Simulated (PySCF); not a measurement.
# C4H7N3Si: runs on many settings, part 2 of 2

PySCF 2.14.0. Atoms count from 0. The steps go on from the part before.

## 4. Shielding tensors: OLYP/def2-SVPD

What the job is given:

```
{"job": {"kind": "nmr", "xc": "OLYP", "basis": "def2-SVPD", "pop": false, "scf": {"conv": 1e-06}}, "charge": 0, "multiplicity": 1}
C     -3.247451    -0.207843    -0.280677
C     -2.128821     0.433420    -0.580531
N     -0.882888     0.030041    -0.131543
N     -0.683871    -1.023246     0.640227
C      0.618500    -1.054278     0.826238
C      1.207622     0.026125     0.134314
Si     2.997468     0.555831    -0.006025
N      0.216790     0.681384    -0.454804
H     -3.228732    -1.087383     0.338435
H     -4.198055     0.132318    -0.646831
H     -2.076162     1.319212    -1.195602
H      1.084200    -1.812004     1.421053
H      3.806361    -0.667006    -0.002928
H      3.177622     1.306015    -1.245004
H      3.333001     1.375402     1.161765
```

Level: GIAO OLYP/def2-SVPD NMR shielding, non-relativistic, gas phase.

What it wrote:

```text
final grid: 127344 points
cycle   1  E = -609.8317579454  dE =  1.145e+00  |g| = 5.799e-01  |ddm| = 7.034e+00
cycle   2  E = -609.5477204573  dE =  2.840e-01  |g| = 1.257e+00  |ddm| = 3.226e+00
cycle   3  E = -609.8968066723  dE = -3.491e-01  |g| = 2.456e-01  |ddm| = 1.909e+00
cycle   4  E = -609.9120073000  dE = -1.520e-02  |g| = 8.093e-02  |ddm| = 9.714e-01
cycle   5  E = -609.9133082537  dE = -1.301e-03  |g| = 3.938e-02  |ddm| = 2.212e-01
cycle   6  E = -609.9136548654  dE = -3.466e-04  |g| = 1.160e-02  |ddm| = 8.941e-02
cycle   7  E = -609.9136779468  dE = -2.308e-05  |g| = 6.399e-03  |ddm| = 3.756e-02
cycle   8  E = -609.9136871091  dE = -9.162e-06  |g| = 1.209e-03  |ddm| = 1.397e-02
cycle   9  E = -609.9136874130  dE = -3.039e-07  |g| = 4.771e-04  |ddm| = 2.291e-03
converged SCF energy = -609.9136874130

GIAO shielding tensors (ppm)
atom      isotropic    diamagn.    paramagn.     s11        s22        s33       span
  0 C       94.358     289.691    -195.333      8.497     93.830    180.748    172.251
  1 C       65.064     249.272    -184.209    -28.381     93.992    129.581    157.962
  2 N        0.203     351.616    -351.413    -81.139      0.589     81.159    162.298
  3 N      -37.068     275.181    -312.249   -238.893    -76.203    203.893    442.786
  4 C       58.742     248.199    -189.457    -20.457     64.790    131.894    152.350
  5 C       61.421     260.163    -198.742     -2.812     42.019    145.055    147.867
  6 Si     477.268     885.094    -407.826    458.990    482.248    490.565     31.575
  7 N      -62.497     281.665    -344.162   -275.092    -79.757    167.357    442.449
  8 H       25.437      34.472      -9.035     23.190     24.296     28.824      5.635
  9 H       26.755      25.653       1.102     25.467     25.875     28.924      3.457
 10 H       24.211      38.766     -14.555     21.180     23.018     28.437      7.256
 11 H       24.253      33.585      -9.333     22.058     23.016     27.683      5.625
 12 H       27.309      29.385      -2.076     23.930     26.271     31.726      7.796
 13 H       27.310      29.332      -2.022     23.819     26.199     31.912      8.093
 14 H       27.260      28.675      -1.415     24.625     25.152     32.004      7.380
```

It took 1.7 min on 1 thread of Intel Xeon at 2.50GHz, shared host; peak memory 0.75 GiB.

In short: δ C4 131.7, C5 129.0, C1 125.3, C0 96.0, H10 7.73, H11 7.68 ppm.

## 5. Ultraviolet spectrum: B97-2/pcseg-1

Settings changed since step 4:

```diff
@@ -1,2 +1,2 @@
-{"job": {"kind": "nmr", "xc": "OLYP", "basis": "def2-SVPD", "pop": false, "scf": {"conv": 1e-06}}, "charge": 0, "multiplicity": 1}
+{"job": {"kind": "uv", "xc": "B97-2", "basis": "pcseg-1", "nstates": 6, "ntriplets": 5, "tda": false, "scf": {"max_cycle": 99}}, "charge": -1, "multiplicity": 1}
 C     -3.247451    -0.207843    -0.280677
```

Level: B97-2/pcseg-1.

What it wrote:

```text
RuntimeError: Electron number 67 and spin 0 are not consistent
Note mol.spin = 2S = Nalpha - Nbeta, not 2S+1
```

Hardware: 1 thread of Intel Xeon at 2.50GHz, shared host.

Diagnosis: Charge and multiplicity don't fit the number of electrons: an even count needs an odd multiplicity, and the reverse. The remedy is to mend the charge or the multiplicity.

## 6. Shielding tensors: PBE0/6-311G** in methanol

Settings changed since step 5:

```diff
@@ -1,2 +1,2 @@
-{"job": {"kind": "uv", "xc": "B97-2", "basis": "pcseg-1", "nstates": 6, "ntriplets": 5, "tda": false, "scf": {"max_cycle": 99}}, "charge": -1, "multiplicity": 1}
+{"job": {"kind": "nmr", "xc": "PBE0", "basis": "6-311G**", "solvent": "methanol", "pop": true}, "charge": 0, "multiplicity": 1}
 C     -3.247451    -0.207843    -0.280677
```

Level: GIAO PBE0/6-311G** NMR shielding, non-relativistic, IEF-PCM methanol.

What it wrote:

```text
coarse grid: 13496 points
cycle   1  E = -609.8635700047  dE =  1.451e+00  |g| = 5.391e-01  |ddm| = 3.364e+00
cycle   2  E = -609.7700552940  dE =  9.351e-02  |g| = 8.753e-01  |ddm| = 8.743e-01
cycle   3  E = -609.9237485193  dE = -1.537e-01  |g| = 9.317e-02  |ddm| = 5.490e-01
cycle   4  E = -609.9252277394  dE = -1.479e-03  |g| = 4.781e-02  |ddm| = 9.952e-02
cycle   5  E = -609.9257559742  dE = -5.282e-04  |g| = 1.359e-02  |ddm| = 3.900e-02
cycle   6  E = -609.9257930655  dE = -3.709e-05  |g| = 3.351e-03  |ddm| = 1.047e-02
cycle   7  E = -609.9257955826  dE = -2.517e-06  |g| = 7.469e-04  |ddm| = 2.734e-03
final grid: 127344 points
cycle   8  E = -609.9167889199  dE = -3.313e-05  |g| = 5.433e-03  |ddm| = 2.542e-02
cycle   9  E = -609.9167892191  dE = -2.991e-07  |g| = 5.252e-03  |ddm| = 8.778e-03
cycle  10  E = -609.9167955983  dE = -6.379e-06  |g| = 1.371e-03  |ddm| = 4.629e-03
cycle  11  E = -609.9167960238  dE = -4.255e-07  |g| = 2.409e-04  |ddm| = 1.045e-03
cycle  12  E = -609.9167960356  dE = -1.182e-08  |g| = 5.584e-05  |ddm| = 1.597e-04
cycle  13  E = -609.9167960361  dE = -5.098e-10  |g| = 2.879e-05  |ddm| = 4.861e-05
converged SCF energy = -609.9167960361

GIAO shielding tensors (ppm)
atom      isotropic    diamagn.    paramagn.     s11        s22        s33       span
  0 C       81.737     255.586    -173.849    -19.684     87.275    177.619    197.304
  1 C       52.338     249.972    -197.633    -54.912     86.596    125.331    180.244
  2 N      -23.404     330.044    -353.448   -119.674    -24.198     73.661    193.334
  3 N      -68.385     326.146    -394.531   -289.251   -116.741    200.836    490.087
  4 C       42.787     254.917    -212.130    -44.376     44.375    128.361    172.737
  5 C       49.245     257.452    -208.207    -24.813     29.971    142.577    167.390
  6 Si     434.889     879.009    -444.121    412.736    431.663    460.267     47.531
  7 N      -99.434     325.427    -424.861   -334.193   -123.980    159.872    494.066
  8 H       25.533      32.145      -6.612     22.784     24.182     29.633      6.848
  9 H       26.509      28.332      -1.823     25.181     25.279     29.066      3.885
 10 H       24.239      30.434      -6.195     20.849     23.467     28.402      7.554
 11 H       23.814      31.474      -7.660     21.195     23.166     27.082      5.887
 12 H       27.250      28.665      -1.414     23.695     26.077     31.979      8.283
 13 H       27.288      28.911      -1.622     23.537     26.232     32.095      8.558
 14 H       27.289      28.631      -1.342     24.423     25.132     32.313      7.890
```

Run time: 75 s. Hardware: 1 thread of Intel Xeon at 2.50GHz, shared host; peak memory 0.97 GiB.

Key values: σ C4 42.8, C5 49.2, C1 52.3, C0 81.7, H11 23.81, H10 24.24 ppm.

## 7. Side by side: NMR shifts

Isotropic shieldings (ppm) of some atoms, chosen among heavy atoms and hydrogens apart, with basis size and wall time:

```
                      run    C4    H11    H10     N7     N3     N2    Si6  functions     time
            B3LYP/pcseg-1  47.6  24.25  24.50  -96.1  -66.6  -21.7  422.3        151     55 s
           OLYP/def2-SVPD  58.7  24.25  24.21  -62.5  -37.1    0.2  477.3        220  1.7 min
PBE0/6-311G** in methanol  42.8  23.81  24.24  -99.4  -68.4  -23.4  434.9        194     75 s
```

## 8. Outcome

The summary covers parts 1 to 2.

| quantity | value |
| --- | --- |
| 13C shifts against TMS (B3LYP/pcseg-1) | 145.0, 142.4, 137.3, 106.4 ppm |
| 1H shifts against TMS (B3LYP/pcseg-1, means over atoms taken as alike) | 7.71, 7.46, 6.54, 5.25, 4.45 ppm |
| 15N shifts against NH3 (B3LYP/pcseg-1) | 365.0, 335.5, 290.7 ppm |
| 29Si shifts against TMS (B3LYP/pcseg-1) | -86.6 ppm |
| largest coupling of the table (B97-2/IGLO-II) | 1J(Si,H) Si6–H12, -196.1 Hz |
| range of the shielding of Si6 | 422.3 to 477.3 ppm |
| property runs in this session | 5, of which 1 failed and 0 gave unsound results |

In words: Single values in the summary come from the first run of each kind that ended normally (B3LYP/pcseg-1; B97-2/IGLO-II), which need not be the best level. NICS(1)zz of -32 ppm above the planar ring from N2 marks a diatropic (aromatic) ring current. Of the pairs tabulated at B97-2/IGLO-II, Si6–H12 (mean over like pairs) couples most strongly (-196.1 Hz; Fermi contact -196.3 Hz). Couplings across rotatable bonds belong to this one conformer; where others are populated, the observed values are averages. In ppm, Si6 moves most: its shielding spreads over 54.9 ppm, from 422.3 (B3LYP/pcseg-1) to 477.3 (OLYP/def2-SVPD).
